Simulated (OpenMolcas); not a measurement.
# C2H5FOSi (SMILES FC1CO[SiH2]1): a chain of runs, part 2 of 3

OpenMolcas 26.06. The steps go on from the part before.

## Step 5: The energy along one coordinate at SC-NEVPT2(2,2)/ANO-RCC-VDZP (DKH2, RICD fitting, pt2 variant SC-NEVPT2) (run 4)

File step4.input:

```
>>> COPY $CurrDir/step2.RasOrb $Project.RasOrb
>>> ForEach K in (1, 2, 3, 4, 5, 6, 7, 8, 9)
&GATEWAY
COORD=$CurrDir/point$K.xyz
BASIS=ANO-RCC-VDZP
GROUP=NoSym
RICD
&SEWARD
&RASSCF
FILEORB=$Project.RasOrb
SPIN=1
NACTEL=2 0 0
INACTIVE=23
RAS2=2
ORBLISTING=Nothing
ORBAPPEAR=Compact
&CASPT2
SC-NEVPT2
FROZEN=9
>>> EndDo
```

Command:

```bash
$ export MOLCAS_MEM=1860
$ pymolcas step4.input > step4.log
```

What it wrote:

```text
--- Start Module: gateway ---

                                              &GATEWAY

                       available to each process: 1.9 GB of memory, 1 thread

++    Symmetry information:
      ---------------------

                    Character Table for C1

                             E
                    a        1  x, y, xy, Rz, z, xz, Ry, yz, Rx, I
--

++    Basis set information:
      ----------------------

      Basis set label: F.ANO-RCC...3S2P1D.

      Electronic valence basis set:
      ------------------
      Associated Effective Charge   9.000000 au
      Associated Actual Charge      9.000000 au
      Nuclear Model: Point charge

      Shell  nPrim  nBasis  Cartesian Spherical Contaminant
         s      14       3        X
         p       9       2        X
         d       4       1                 X

      Basis set label: C.ANO-RCC...3S2P1D.

      Electronic valence basis set:
      ------------------
      Associated Effective Charge   6.000000 au
      Associated Actual Charge      6.000000 au
      Nuclear Model: Point charge

      Shell  nPrim  nBasis  Cartesian Spherical Contaminant
         s      14       3        X
         p       9       2        X
         d       4       1                 X

      Basis set label: O.ANO-RCC...3S2P1D.

      Electronic valence basis set:
      ------------------
      Associated Effective Charge   8.000000 au
      Associated Actual Charge      8.000000 au
      Nuclear Model: Point charge

      Shell  nPrim  nBasis  Cartesian Spherical Contaminant
         s      14       3        X
         p       9       2        X
         d       4       1                 X

      Basis set label: SI.ANO-RCC...4S3P1D.

      Electronic valence basis set:
      ------------------
      Associated Effective Charge  14.000000 au
      Associated Actual Charge     14.000000 au
      Nuclear Model: Point charge

      Shell  nPrim  nBasis  Cartesian Spherical Contaminant
         s      17       4        X
         p      12       3        X
         d       5       1                 X

      Basis set label: H.ANO-RCC...2S1P.

      Electronic valence basis set:
      ------------------
      Associated Effective Charge   1.000000 au
      Associated Actual Charge      1.000000 au
      Nuclear Model: Point charge

      Shell  nPrim  nBasis  Cartesian Spherical Contaminant
         s       8       2        X
         p       4       1        X
--

++    Molecular structure info:
      -------------------------

                    ************************************************
                    **** Cartesian Coordinates / bohr, angstrom ****
                    ************************************************

     Center  Label                x              y              z                     x              y              z
        1      F1              -3.261524      -0.573188      -1.347513             -1.725924      -0.303318      -0.713073
        2      C2              -1.655589      -0.157036       0.315395             -0.876100      -0.083100       0.166900
        3      C3               0.549343      -2.059424       0.289695              0.290700      -1.089800       0.153300
[... 6 lines of this table left out ...]
       10      H10              0.983036       3.283021      -2.978775              0.520200       1.737300      -1.576300

                    ***************************************
                    *    InterNuclear Distances / bohr    *
                    ***************************************

               1 F1            2 C2            3 C3            4 O4            5 SI5           6 H6
    1 F1       0.000000
    2 C2       2.348930        0.000000
    3 C3       4.405911        2.912295        0.000000
    4 O4       6.111277        4.378041        2.730569        0.000000
[... 5 lines of this table left out ...]
   10 H10      5.962185        5.444988        6.277954        5.032439        2.807044        7.086953

               7 H7            8 H8            9 H9           10 H10
    7 H7       0.000000
    8 H8       3.375875        0.000000
    9 H9       8.146416        7.421948        0.000000
   10 H10      6.867039        8.155493        4.584629        0.000000

                    *******************************************
                    *    InterNuclear Distances / angstrom    *
                    *******************************************

               1 F1            2 C2            3 C3            4 O4            5 SI5           6 H6
    1 F1       0.000000
    2 C2       1.243000        0.000000
    3 C3       2.331508        1.541120        0.000000
    4 O4       3.233949        2.316759        1.444955        0.000000
[... 5 lines of this table left out ...]
   10 H10      3.155052        2.881364        3.322150        2.663052        1.485424        3.750254

               7 H7            8 H8            9 H9           10 H10
    7 H7       0.000000
    8 H8       1.786436        0.000000
    9 H9       4.310898        3.927526        0.000000
   10 H10      3.633881        4.315701        2.426081        0.000000

[... 160 lines left out ...]
                                         RASSCF iterations: Energy and convergence statistics
[... 22 lines left out ...]
      conf/sym  11     Coeff  Weight
[... 24 lines left out ...]
      Final state energy(ies):
[... 90 lines left out ...]
      Spin density orbitals for root   1 are written to the SPDORB.1 file
[... 93 lines left out ...]
      Reference energy:        -542.7485057125
[... 16 lines left out ...]
      Total energy:            -543.4717538720
[... 328 lines left out ...]
      Convergence after 11 iterations
[... 16 lines left out ...]
      Natural orbitals and occupation numbers for root  1
[... 23 lines left out ...]
::    RASSCF root number  1 Total energy:   -542.76836248
[... 99 lines left out ...]
 ###    WARNING: User changed nr of frozen orbitals.                         ###
[... 84 lines left out ...]
      Total energy:            -543.4939579756
[... 15 lines left out ...]
      Reference weight:           0.81740
[... 334 lines left out ...]
      Note: transformation to natural orbitals
[... 12 lines left out ...]
      *                                                    Final results                                                     *
[... 20 lines left out ...]
      Von Neumann Entropy (Root   1) =  0.13794
[... 144 lines left out ...]
      Imaginary shift                            0.00
[... 40 lines left out ...]
      Reference weight:           0.81493
[... 27 lines left out ...]
::    SC-NEVPT2 Root  1     Total energy:   -543.48823531
[... 319 lines left out ...]
      printout of CI-coefficients larger than  0.05 for root  1
[... 12 lines left out ...]
++    Final optimization conditions:
[... 46 lines left out ...]
      Dipole Moment (debye):
[... 134 lines left out ...]
 Compute H0 matrices for state    1
[... 29 lines left out ...]
  FINAL SC-NEVPT2 RESULT:
[... 250 lines left out ...]
      Nuclear repulsion energy =  225.14353828
[... 90 lines left out ...]
      energy=    -542.692590
[... 15 lines left out ...]
      RASSCF energy for state  1                   -542.69258998
[... 100 lines left out ...]
      Natural orbitals for root   1 are written to the RASORB.1 file
[... 92 lines left out ...]
  FINAL PC-NEVPT2 RESULT:
[... 15 lines left out ...]
      Reference energy:        -542.6925899774
[... 316 lines left out ...]
                                         RASSCF iterations: Energy and convergence statistics
[... 22 lines left out ...]
      conf/sym  11     Coeff  Weight
[... 24 lines left out ...]
      Final state energy(ies):
[... 88 lines left out ...]
      Spin density orbitals for root   1 are written to the SPDORB.1 file
[... 93 lines left out ...]
      Reference energy:        -542.6549036998
[... 16 lines left out ...]
      Total energy:            -543.3620430419
[... 324 lines left out ...]
      Convergence after 22 iterations
[... 16 lines left out ...]
      Natural orbitals and occupation numbers for root  1
[... 23 lines left out ...]
::    RASSCF root number  1 Total energy:   -542.63436281
[... 97 lines left out ...]
 ###    WARNING: User changed nr of frozen orbitals.                         ###
[... 84 lines left out ...]
      Total energy:            -543.3283272841
[... 15 lines left out ...]
      Reference weight:           0.81776
[... 330 lines left out ...]
      Note: transformation to natural orbitals
[... 12 lines left out ...]
      *                                                    Final results                                                     *
[... 20 lines left out ...]
      Von Neumann Entropy (Root   1) =  0.98197
[... 142 lines left out ...]
      Imaginary shift                            0.00
[... 40 lines left out ...]
      Reference weight:           0.81921
[... 27 lines left out ...]
::    SC-NEVPT2 Root  1     Total energy:   -543.31482336
[... 319 lines left out ...]
      printout of CI-coefficients larger than  0.05 for root  1
[... 12 lines left out ...]
++    Final optimization conditions:
[... 46 lines left out ...]
      Dipole Moment (debye):
[... 11 lines left out ...]
      LoProp population analysis for root number:  1
      -----------------------------------------------

++    LoProp analysis:
      ----------------

++    Static properties:
      ------------------

      LoProp Charges per center

                   F1       C2       C3       O4       SI5      H6       H7       H8       H9       H10
      Nuclear      9.0000   6.0000   6.0000   8.0000  14.0000   1.0000   1.0000   1.0000   1.0000   1.0000
      Electronic  -9.0008  -6.3649  -5.9383  -8.6961 -13.0107  -0.8923  -0.9030  -0.9026  -1.1428  -1.1486

      Total       -0.0008  -0.3649   0.0617  -0.6961   0.9893   0.1077   0.0970   0.0974  -0.1428  -0.1486
--

      Natural Bond Order analysis for root number:  1

++    Natural Bond Order analysis
      ---------------------------
      Based on LoProp computed density
      -------------------------------------------------------------------------------------
      Atom A       Atom B       Bond Order
      -------------------------------------------------------------------------------------
      NBO located      1.000 non-bonded electrons on atom F1
      NBO located      1.000 non-bonded electrons on atom F1
      NBO located      0.999 non-bonded electrons on atom C2
      NBO located      0.998 non-bonded electrons on atom C3
      NBO located      0.999 non-bonded electrons on atom O4
      NBO located      0.977 non-bonded electrons on atom O4
      NBO located      1.003 non-bonded electrons on atom SI5
      NBO located      1.000 non-bonded electrons on atom SI5
      NBO located      0.998 non-bonded electrons on atom SI5
      NBO located      0.999 non-bonded electrons on atom SI5
      NBO located      0.999 non-bonded electrons on atom SI5
      The remaining   15.937 electrons are to be considered as diffuse
--

--

      Average orbitals are written to the RASORB file
      Natural orbitals for root   1 are written to the RASORB.1 file
      Spin density orbitals for root   1 are written to the SPDORB.1 file

--- Stop Module: rasscf /rc=_RC_ALL_IS_WELL_ ---
--- Module rasscf spent 3 seconds ---

--- Start Module: caspt2 ---

                                              &CASPT2

                       available to each process: 1.9 GB of memory, 1 thread

 ###############################################################################
 ###    WARNING: User changed nr of frozen orbitals.                         ###
 ###############################################################################

++    Wave function specifications:
      -----------------------------

      Number of closed shell electrons          28
      Number of electrons in active shells       2
      Max number of holes in RAS1 space          0
      Max number of electrons in RAS3 space      0
      Number of inactive orbitals               14
      Number of active orbitals                  2
      Number of secondary orbitals              74
      Spin quantum number                      0.0
      State symmetry                             1
      Number of CSFs                             3
      Number of CASSCF root(s) available         1
      NEVPT2 state passed to geometry opt.       1
      A file JOBMIX will be created
      This is a CASSCF or RASSCF reference function
--

++    Orbital specifications:
      -----------------------

      Symmetry species                           1
                                                 a
      Frozen orbitals                            9
      Inactive orbitals                         14
      Active orbitals                            2
      Secondary orbitals                        74
      Deleted orbitals                           0
      Number of basis functions                 99
--

++    NEVPT2 specifications:
      ----------------------

      Type of calculation                        SS-NEVPT2
      Internal contraction for energies          partially and strongly contracted
                                                 (PC-NEVPT2 and SC-NEVPT2)
      Denominator threshold for SC-NEVPT2        1.00E-09
      Fock operator                              state-specific
      0th-order Hamiltonian                      DYALL
      IPEA shift                                 0.00
      Real shift                                 0.00
      Imaginary shift                            0.00
      The input orbitals will be transformed to quasi-canonical
--

--------------------------------------------------------------------------------
 Estimated memory requirements:
  POLY3 :                   250070
  RHS:                      865150
  SIGMA :                   832750
  PRPCTL:                        0
 Available workspace:    232483428

++ NEVPT2 computation for group   1

********************************************************************************
 Multi-State initialization phase begins for group   1
--------------------------------------------------------------------------------
********************************************************************************
 Compute H0 matrices for state    1
--------------------------------------------------------------------------------
--------------------------------------------------------------------------------
 H0 matrices have been computed.

********************************************************************************
  NEVPT2 EQUATION SOLUTION
--------------------------------------------------------------------------------

  Total nr of NEVPT2 parameters:
   Before reduction:      739926
   After  reduction:      726702

 Variance of |WF0>:       2.5820620193
-----------------------------------------------------------------------------------------------------------------------------

  FINAL PC-NEVPT2 RESULT:

      Reference energy:        -542.6255182206
      E2 (Non-variational):      -0.6857449475
      E2 (Variational):          -0.6857449475
      Total energy:            -543.3112631682
      Residual norm:              0.0000000000
      Reference weight:           0.81955

      Contributions to the PC-NEVPT2 correlation energy
      Active & Virtual Only:         -0.0000092560
      One Inactive Excited:          -0.0839068801
      Two Inactive Excited:          -0.6018288114

  FINAL SC-NEVPT2 RESULT:

      Reference energy:        -542.6255182206
      E2 (Non-variational):      -0.6857313133
      E2 (Variational):          -0.6857313133
      Total energy:            -543.3112495340
      Residual norm:              0.0000000000
      Reference weight:           0.81957

      Contributions to the SC-NEVPT2 correlation energy
      Active & Virtual only:         -0.0000093395
      One Inactive Excited:          -0.0838933079
      Two Inactive Excited:          -0.6018286659

   (Skip denominator check etc. with SC-NEVPT2 wavefunction)

   (Skipping property calculation,
    use PROP keyword to activate)
--

  Total SC-NEVPT2 energies:
::    SC-NEVPT2 Root  1     Total energy:   -543.31124953

  A NEW JOBIPH FILE NAMED 'JOBMIX' IS PREPARED.
********************************************************************************
--- Stop Module: caspt2 /rc=_RC_ALL_IS_WELL_ ---

>>> END FOREACH

.##################.
.# Happy landing! #.
.##################.

    Timing: Wall=93.75 User=88.28 System=5.35
```

Run time: 95 s. Hardware: 1 thread of Intel Xeon Platinum 8375C at 2.90GHz (Ice Lake), shared host; peak memory 0.086 GiB.

The scan, from its lowest point:

| C2–F1 (Å) | energy (kJ/mol) |
| --- | --- |
| 1.243 | 57.9 |
| 1.381 | 0.0 |
| 1.519 | 14.6 |
| 1.726 | 90.1 |
| 2.003 | 212.8 |
| 2.348 | 345.9 |
| 2.762 | 435.0 |
| 3.315 | 469.9 |
| 4.144 | 479.3 |

[end of part 2 of 3]
